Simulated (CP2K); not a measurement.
# PM6 run of CH6FNSi (SMILES NC(F)[SiH3])

What is the energy change on altering one bond length of CH6FNSi at PM6? 

Program for the calculation: CP2K 2026.2.

3 further runs of the same task are left out: 1 that didn't finish, 2 set aside as unsound or not needed.

### Step 1. The system as given

The species is CH6FNSi (10 atoms), meant as a singlet with charge 0. SMILES: `NC(F)[SiH3]`. Geometry: relaxed at PBE0-D4/def2-TZVP. This is one conformer, not always the lowest.

Bond lengths: N1–C2 1.404 Å, C2–F3 1.424 Å, C2–Si4 1.905 Å, N1–H5 1.010 Å, N1–H6 1.011 Å, C2–H7 1.095 Å, Si4–H8 1.488 Å, Si4–H9 1.485 Å, Si4–H10 1.484 Å. Some angles: N1–C2–F3 112.9°, N1–C2–Si4 111.4°, F3–C2–Si4 107.5°, N1–C2–H7 109.0°, F3–C2–H7 104.9°, Si4–C2–H7 111.0°, C2–N1–H5 113.5°, C2–N1–H6 113.8°, C2–Si4–H8 108.0°, C2–Si4–H9 109.4°.

### Step 2. A single-point energy at PM6

Contents of mol.inp:

```
&global
  project mol
  run_type ENERGY
  print_level MEDIUM
&end global

&force_eval
  method QUICKSTEP
  &dft
    charge 0
    multiplicity 1
    &qs
      method PM6
      eps_default 1.0E-10
      &se
        &coulomb
          cutoff [angstrom] 50
          rc_range [angstrom] 0
        &end coulomb
        &exchange
          cutoff [angstrom] 50
          rc_range [angstrom] 0
        &end exchange
      &end se
    &end qs
    &poisson
      periodic NONE
      poisson_solver ANALYTIC
    &end poisson
    &scf
      scf_guess ATOMIC
      eps_scf 1.0E-06
      max_scf 150
      added_mos 8
      &diagonalization
        algorithm STANDARD
      &end diagonalization
      &mixing
        method DIRECT_P_MIXING
        alpha 0.4
      &end mixing
    &end scf
    &print
      &moments
        periodic F
        reference COM
        max_moment 1
      &end moments
      &mo ON
        energies T
        occupation_numbers T
        ndigits 6
        &each
          qs_scf 0
        &end each
        add_last NUMERIC
      &end mo
      &hirshfeld OFF
      &end hirshfeld
    &end print
  &end dft
  &subsys
    &cell
      abc [angstrom] 18.6 19.8 19.4
      periodic NONE
    &end cell
    &coord
      N     -0.709300     1.106200    -0.683700
      C      0.455500     0.478500    -0.215300
      F      1.309800     0.039200    -1.266300
      Si     0.043500    -1.040200     0.858700
      H     -1.314600     0.492200    -1.210300
      H     -0.533600     1.953500    -1.206700
      H      1.050900     1.206200     0.345400
      H     -0.942300    -1.872100     0.117600
      H     -0.551100    -0.588800     2.142400
      H      1.274200    -1.825900     1.121100
    &end coord
    &topology
      &center_coordinates
      &end center_coordinates
    &end topology
  &end subsys
&end force_eval
```

Launch:

```bash
$ OMP_NUM_THREADS=1 cp2k.psmp -i mol.inp -o mol.out
```

What it wrote:

```text
CP2K| version string:                                       CP2K version 2026.2
[...]
 GLOBAL| Method name                                                        CP2K
[...]
 GLOBAL| Run type                                                         ENERGY
[...]
                             - Atoms:                                         10
[...]
                             - Spherical basis functions:                     27
[...]
 Number of electrons:                                                         26
[...]
     1 P_Mix/Diag. 0.40E+00    0.0     0.69629174       -28.2389903304 -2.82E+01
[...]
    18 DIIS/Diag.  0.33E-06    0.0     0.00000052       -34.0838653604 -6.25E-12
  *** SCF run converged in    18 steps ***
  Core-core repulsion energy [eV]:                           1635.60335641124516
  Core Hamiltonian energy [eV]:                             -1509.61130789697609
  Two-electron integral energy [eV]:                        -2106.92238430339967
  Electronic energy [eV]:                                   -2563.07250004867592
  Total energy [eV]:                                         -927.46914363743076
  Atomic reference energy [eV]:                               925.60677960787768
  Heat of formation [kcal/mol]:                               -42.94713818660945
[...]
 SE_DIPOLE| Moment [Debye]          0.75018049      -0.11333146      -0.40304730
 SE_DIPOLE| Derivative [a.u.]       0.00000000       0.00000000       0.00000000
 ENERGY| Total FORCE_EVAL ( QS ) energy [hartree]            -34.083865360414840
[...]
```

Run time: 1.1 s. Hardware: 1 thread of Intel Xeon at 2.70GHz, shared host; peak memory 0.19 GiB.

### Step 3. The distorted shape

Contents of molecule.inp:

```
&GLOBAL
   PROJECT_NAME molecule
   RUN_TYPE ENERGY
   PRINT_LEVEL MEDIUM
&END GLOBAL

&FORCE_EVAL
   METHOD QUICKSTEP
   &DFT
      &QS
         METHOD PM6
         EPS_DEFAULT 1.0E-10
         &SE
            &COULOMB
               CUTOFF [angstrom] 50
               RC_RANGE [angstrom] 0
            &END COULOMB
            &EXCHANGE
               CUTOFF [angstrom] 50
               RC_RANGE [angstrom] 0
            &END EXCHANGE
         &END SE
      &END QS
      &POISSON
         PERIODIC NONE
         POISSON_SOLVER ANALYTIC
      &END POISSON
      &SCF
         SCF_GUESS ATOMIC
         EPS_SCF 1.0E-06
         MAX_SCF 150
         ADDED_MOS 8
         &DIAGONALIZATION
            ALGORITHM STANDARD
         &END DIAGONALIZATION
         &MIXING
            METHOD DIRECT_P_MIXING
            ALPHA 0.4
         &END MIXING
      &END SCF
      &PRINT
         &MOMENTS
            PERIODIC F
            REFERENCE COM
            MAX_MOMENT 1
         &END MOMENTS
         &MO ON
            ENERGIES T
            OCCUPATION_NUMBERS T
            NDIGITS 6
            &EACH
               QS_SCF 0
            &END EACH
            ADD_LAST NUMERIC
         &END MO
         &HIRSHFELD OFF
         &END HIRSHFELD
      &END PRINT
   &END DFT
   &SUBSYS
      &CELL
         ABC 19.6 20.3 19.7
         PERIODIC NONE
      &END CELL
      &COORD
         N     -1.641118     1.608348    -1.058411
         C      0.455500     0.478500    -0.215300
         F      1.309800     0.039200    -1.266300
         Si     0.043500    -1.040200     0.858700
         H     -2.246418     0.994348    -1.585011
         H     -1.465418     2.455648    -1.581411
         H      1.050900     1.206200     0.345400
         H     -0.942300    -1.872100     0.117600
         H     -0.551100    -0.588800     2.142400
         H      1.274200    -1.825900     1.121100
      &END COORD
      &TOPOLOGY
         &CENTER_COORDINATES
         &END CENTER_COORDINATES
      &END TOPOLOGY
   &END SUBSYS
&END FORCE_EVAL
```

Launch:

```bash
$ OMP_NUM_THREADS=1 cp2k.psmp molecule.inp > molecule.out
```

What it wrote:

```text
CP2K| version string:                                       CP2K version 2026.2
[...]
 GLOBAL| Method name                                                        CP2K
[...]
 GLOBAL| Run type                                                         ENERGY
[...]
                             - Atoms:                                         10
[...]
                             - Spherical basis functions:                     27
[...]
 Number of electrons:                                                         26
[...]
     1 P_Mix/Diag. 0.40E+00    0.0     0.69733911       -28.5147496013 -2.85E+01
[...]
    21 DIIS/Diag.  0.12E-06    0.0     0.00000044       -33.8943771689 -2.04E-12
  *** SCF run converged in    21 steps ***
  Core-core repulsion energy [eV]:                           1441.33210810617175
  Core Hamiltonian energy [eV]:                             -1494.46930450477566
  Two-electron integral energy [eV]:                        -1738.35142264448905
  Electronic energy [eV]:                                   -2363.64501582702042
  Total energy [eV]:                                         -922.31290772084833
  Atomic reference energy [eV]:                               925.60677960787768
  Heat of formation [kcal/mol]:                                75.95849622116592
[...]
 SE_DIPOLE| Moment [Debye]         -1.03848649       0.92587566      -0.57767062
 SE_DIPOLE| Derivative [a.u.]       0.00000000       0.00000000       0.00000000
 ENERGY| Total FORCE_EVAL ( QS ) energy [hartree]            -33.894377168863713
[...]
```

It took 1.1 s on 1 thread of Intel Xeon at 2.70GHz, shared host; peak memory 0.19 GiB.

### Step 4. What came out

Level: PM6.

```
                                                         quantity           value
                                        first shape: total energy    -34.08387 Eh
                                       first shape: dipole moment          0.86 D
                                         first shape: HOMO energy       -10.03 eV
                                         first shape: LUMO energy         0.11 eV
                                       first shape: HOMO–LUMO gap        10.13 eV
                                   first shape: heat of formation  -42.9 kcal/mol
                                    distorted shape: total energy    -33.89438 Eh
                                   distorted shape: dipole moment          1.51 D
                                     distorted shape: HOMO energy        -8.56 eV
                                     distorted shape: LUMO energy        -1.84 eV
                                   distorted shape: HOMO–LUMO gap         6.72 eV
                               distorted shape: heat of formation   76.0 kcal/mol
energy change with the N1–C2 bond stretched from 1.404 to 2.526 Å        5.156 eV
```

In words: One bond (distorted shape) is far stretched, which a spin-restricted single reference describes badly. With the N1–C2 bond stretched from 1.404 to 2.526 Å the energy rises by 5.16 eV (119 kcal/mol). The first shape isn't relaxed at this level, so the change isn't measured from a minimum. A restricted reference can't describe the breaking bond well at this length.
